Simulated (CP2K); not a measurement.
# GFN0-xTB run of C2H7AlOS (SMILES C[O][AlH][S]C)

What is the energy change on altering one bond length of C2H7AlOS at GFN0-xTB? 

Program for the calculation: CP2K 2026.2.

3 further runs of the same task are left out: 1 that didn't finish, 2 set aside as unsound or not needed.

**1. Starting point**

C2H7AlOS has 12 atoms, charge 0, and is taken as a singlet. As SMILES, `C[O][AlH][S]C`. Geometry: a GFN2-xTB relaxation, a rough one for these elements and not checked as a minimum. This is one conformer, not always the lowest.

Bond lengths: C1–O2 1.400 Å, O2–Al3 1.645 Å, Al3–S4 2.205 Å, S4–C5 1.840 Å, C1–H6 1.093 Å, C1–H7 1.092 Å, C1–H8 1.091 Å, Al3–H9 1.517 Å, C5–H10 1.085 Å, C5–H11 1.085 Å, C5–H12 1.088 Å. Some angles: C1–O2–Al3 174.5°, O2–Al3–S4 122.8°, Al3–S4–C5 102.9°, O2–C1–H6 110.1°, O2–C1–H7 109.8°, O2–C1–H8 109.8°, O2–Al3–H9 118.8°, S4–Al3–H9 118.3°, S4–C5–H10 107.9°, S4–C5–H11 107.9°.

**2. Energy and forces at GFN0-xTB**

Contents of qs.inp:

```
&GLOBAL
  PROJECT_NAME qs
  RUN_TYPE ENERGY_FORCE
  PRINT_LEVEL MEDIUM
&END GLOBAL

&FORCE_EVAL
  METHOD Quickstep
  &DFT
    CHARGE 0
    MULTIPLICITY 1
    &QS
      METHOD XTB
      EPS_DEFAULT 1.0E-10
      &XTB
        GFN_TYPE 0
        CHECK_ATOMIC_CHARGES F
      &END XTB
    &END QS
    ! isolated system
    &POISSON
      PERIODIC NONE
      POISSON_SOLVER ANALYTIC
    &END POISSON
    ! SCF settings
    &SCF
      SCF_GUESS ATOMIC
      EPS_SCF 1.0E-07
      MAX_SCF 150
      ADDED_MOS 8
      &DIAGONALIZATION
        ALGORITHM STANDARD
      &END DIAGONALIZATION
      &MIXING
        METHOD DIRECT_P_MIXING
        ALPHA 0.4
      &END MIXING
    &END SCF
    &PRINT
      &MOMENTS
        PERIODIC F
        REFERENCE COM
        MAX_MOMENT 1
      &END MOMENTS
      &MO ON
        ENERGIES T
        OCCUPATION_NUMBERS T
        NDIGITS 6
        &EACH
          QS_SCF 0
        &END EACH
        ADD_LAST NUMERIC
      &END MO
      &HIRSHFELD OFF
      &END HIRSHFELD
    &END PRINT
  &END DFT
  &SUBSYS
    ! vacuum box
    &CELL
      ABC [angstrom] 17.2 17.1 15.7
      PERIODIC NONE
    &END CELL
    &COORD
      C      6.919030     8.629910     8.857100
      O      7.993250     9.008720     8.043820
      Al     9.199810     9.599900     7.094440
      S     10.790230     8.325930     6.251000
      C     10.351480     6.651690     6.876940
      H      7.092330     7.631790     9.266510
      H      5.997520     8.620290     8.271800
      H      6.809960     9.338460     9.680130
      H      9.223140    11.084030     6.779940
      H     11.202480     6.270150     7.432150
      H     10.153880     6.015970     6.019870
      H      9.474600     6.703200     7.518740
    &END COORD
  &END SUBSYS
  ! extra output
  &PRINT
    &FORCES ON
    &END FORCES
  &END PRINT
&END FORCE_EVAL
```

Launch:

```
$ OMP_NUM_THREADS=1 cp2k.psmp -i qs.inp -o qs.out
```

The log of the run:

```text
CP2K| version string:                                       CP2K version 2026.2
[...]
 GLOBAL| Method name                                                        CP2K
[...]
 GLOBAL| Run type                                                   ENERGY_FORCE
[...]
                             - Atoms:                                         12
[...]
                             - Spherical basis functions:                     44
[...]
 Number of electrons:                                                         30
[...]
 TB_DIPOLE| Moment [Debye]         -1.84966437      -0.25504774       1.32414871
 TB_DIPOLE| Derivative [a.u.]       0.00000000       0.00000000       0.00000000
[...]
 ENERGY| Total FORCE_EVAL ( QS ) energy [hartree]            -16.001181280166978
 FORCES| Atomic forces [hartree/bohr]
 FORCES|   Atom     x               y               z               |f|
 FORCES|      1  7.94651463E-04  3.81780552E-04 -6.73953148E-04   1.10970275E-03
 FORCES|      2  1.14760416E-02  5.91190885E-03 -9.20639527E-03   1.58558478E-02
 FORCES|      3  4.82722717E-03 -1.60095508E-02 -6.59625828E-05   1.67216084E-02
 FORCES|      4 -1.01850606E-02  7.70124520E-03  5.48251967E-03   1.38961383E-02
 FORCES|      5  1.92748696E-03  3.92347551E-03 -2.17267307E-03   4.88153401E-03
 FORCES|      6 -1.43630739E-03 -3.21961729E-03  2.41658415E-03   4.27420091E-03
 FORCES|      7 -4.68983819E-03 -1.04021132E-03  3.22888186E-04   4.81465249E-03
 FORCES|      8 -2.73759743E-03  1.01853140E-03  4.08952323E-03   5.02553939E-03
 FORCES|      9  9.83050170E-04  5.30365370E-03 -1.65822311E-03   5.64312272E-03
 FORCES|     10  2.26622226E-03 -1.24417591E-03  2.12762906E-03   3.34821482E-03
 FORCES|     11 -1.02841831E-03 -2.19246709E-03 -2.39465440E-03   3.40571958E-03
 FORCES|     12 -2.19745767E-03 -5.34572838E-04  1.73271728E-03   2.84901693E-03
 FORCES| Sum     1.25333771E-16 -8.15320034E-17  1.40729442E-16
[...]
```

It took 0.26 s on 1 thread of Arm Neoverse V1, shared host.

**3. The distorted shape, same level**

Contents of job.inp:

```
&GLOBAL
  PROJECT job
  RUN_TYPE ENERGY_FORCE
  PRINT_LEVEL MEDIUM
&END

&FORCE_EVAL
  METHOD QS
  &DFT
    &QS
      METHOD XTB
      EPS_DEFAULT 1.0E-10
      &XTB
        GFN_TYPE 0
        CHECK_ATOMIC_CHARGES F
      &END
    &END
    # cluster boundary conditions
    &POISSON
      PERIODIC NONE
      POISSON_SOLVER ANALYTIC
    &END
    # SCF settings
    &SCF
      SCF_GUESS ATOMIC
      EPS_SCF 1.0E-07
      MAX_SCF 150
      ADDED_MOS 8
      &DIAGONALIZATION
        ALGORITHM STANDARD
      &END
      &MIXING
        METHOD DIRECT_P_MIXING
        ALPHA 0.4
      &END
    &END
    &PRINT
      &MOMENTS
        PERIODIC F
        REFERENCE COM
        MAX_MOMENT 1
      &END
      &MO ON
        ENERGIES T
        OCCUPATION_NUMBERS T
        NDIGITS 6
        &EACH
          QS_SCF 0
        &END
        ADD_LAST NUMERIC
      &END
      &HIRSHFELD OFF
      &END
    &END
  &END
  # atoms, cell and kinds
  &SUBSYS
    &CELL
      ABC 17.1 17.1 15.7
      PERIODIC NONE
    &END
    &COORD
      C      6.911594     8.629910     8.857100
      O      7.985814     9.008720     8.043820
      Al     9.192374     9.599900     7.094440
      S     10.782794     8.325930     6.251000
      C     10.344044     6.651690     6.876940
      H      7.084894     7.631790     9.266510
      H      5.990084     8.620290     8.271800
      H      6.802524     9.338460     9.680130
      H      9.215704    11.084030     6.779940
      H     11.109916     6.308316     7.376611
      H     10.146444     6.015970     6.019870
      H      9.467164     6.703200     7.518740
    &END
  &END
  &PRINT
    &FORCES ON
    &END
  &END
&END
```

Launch:

```
$ OMP_NUM_THREADS=1 cp2k.psmp -i job.inp > job.out 2>&1
```

The log of the run:

```text
CP2K| version string:                                       CP2K version 2026.2
[...]
 GLOBAL| Method name                                                        CP2K
[...]
 GLOBAL| Run type                                                   ENERGY_FORCE
[...]
                             - Atoms:                                         12
[...]
                             - Spherical basis functions:                     44
[...]
 Number of electrons:                                                         30
[...]
 TB_DIPOLE| Moment [Debye]         -1.75535092      -0.32952799       1.38115310
 TB_DIPOLE| Derivative [a.u.]       0.00000000       0.00000000       0.00000000
[...]
 ENERGY| Total FORCE_EVAL ( QS ) energy [hartree]            -15.990882573827545
 FORCES| Atomic forces [hartree/bohr]
 FORCES|   Atom     x               y               z               |f|
 FORCES|      1  7.91548864E-04  3.79930775E-04 -6.76922667E-04   1.10865743E-03
 FORCES|      2  1.14726189E-02  5.91957948E-03 -9.21010882E-03   1.58583893E-02
 FORCES|      3  5.00315541E-03 -1.62295121E-02 -1.49982940E-04   1.69838488E-02
 FORCES|      4 -1.03931951E-02  9.79653152E-03  4.44927614E-03   1.49594984E-02
 FORCES|      5 -7.66695645E-02  3.68165548E-02 -5.24887467E-02   9.99437310E-02
 FORCES|      6 -1.43408963E-03 -3.22174758E-03  2.41796675E-03   4.27584304E-03
 FORCES|      7 -4.69127037E-03 -1.03936030E-03  3.22425310E-04   4.81583280E-03
 FORCES|      8 -2.73509691E-03  1.01956130E-03  4.08798090E-03   5.02313131E-03
 FORCES|      9  9.43969051E-04  5.37378816E-03 -1.61731075E-03   5.69072674E-03
 FORCES|     10  8.61434272E-02 -3.73886744E-02  5.64265919E-02   1.09556211E-01
 FORCES|     11 -3.38268152E-03 -1.81124297E-03 -4.48655265E-03   5.90358282E-03
 FORCES|     12 -5.04882142E-03  3.84591270E-04  9.25383556E-04   5.14731415E-03
 FORCES| Sum     1.91686944E-16  1.64798730E-17  8.89045781E-17
[...]
```

It took 0.26 s on 1 thread of Arm Neoverse V1, shared host.

**4. Summary of results**

At GFN0-xTB:

| quantity | value |
| --- | --- |
| first shape: total energy | -16.00118 Eh |
| first shape: dipole moment (from atomic charges alone) | 2.29 D |
| first shape: HOMO energy | -11.24 eV |
| first shape: LUMO energy | -6.89 eV |
| first shape: HOMO–LUMO gap | 4.35 eV |
| first shape: dispersion energy | -7.82 kJ/mol |
| first shape: largest force on an atom | 0.860 eV/Å |
| distorted shape: total energy | -15.99088 Eh |
| distorted shape: dipole moment (from atomic charges alone) | 2.26 D |
| distorted shape: HOMO energy | -11.24 eV |
| distorted shape: LUMO energy | -6.89 eV |
| distorted shape: HOMO–LUMO gap | 4.35 eV |
| distorted shape: dispersion energy | -7.81 kJ/mol |
| distorted shape: largest force on an atom | 5.634 eV/Å |
| energy change with the C5–H10 bond shortened from 1.085 to 0.977 Å | 0.280 eV |

With the C5–H10 bond shortened from 1.085 to 0.977 Å the energy rises by 0.28 eV (6.5 kcal/mol). The first shape isn't relaxed at this level, so the change isn't measured from a minimum. The largest force (first shape) is 0.86 eV/Å: the shape isn't a stationary point for this species at this level. The dipole (first shape) comes from point charges on the atoms alone, without atomic dipoles, so it is partial. The dipole (distorted shape) comes from point charges on the atoms alone, without atomic dipoles, so it is partial.
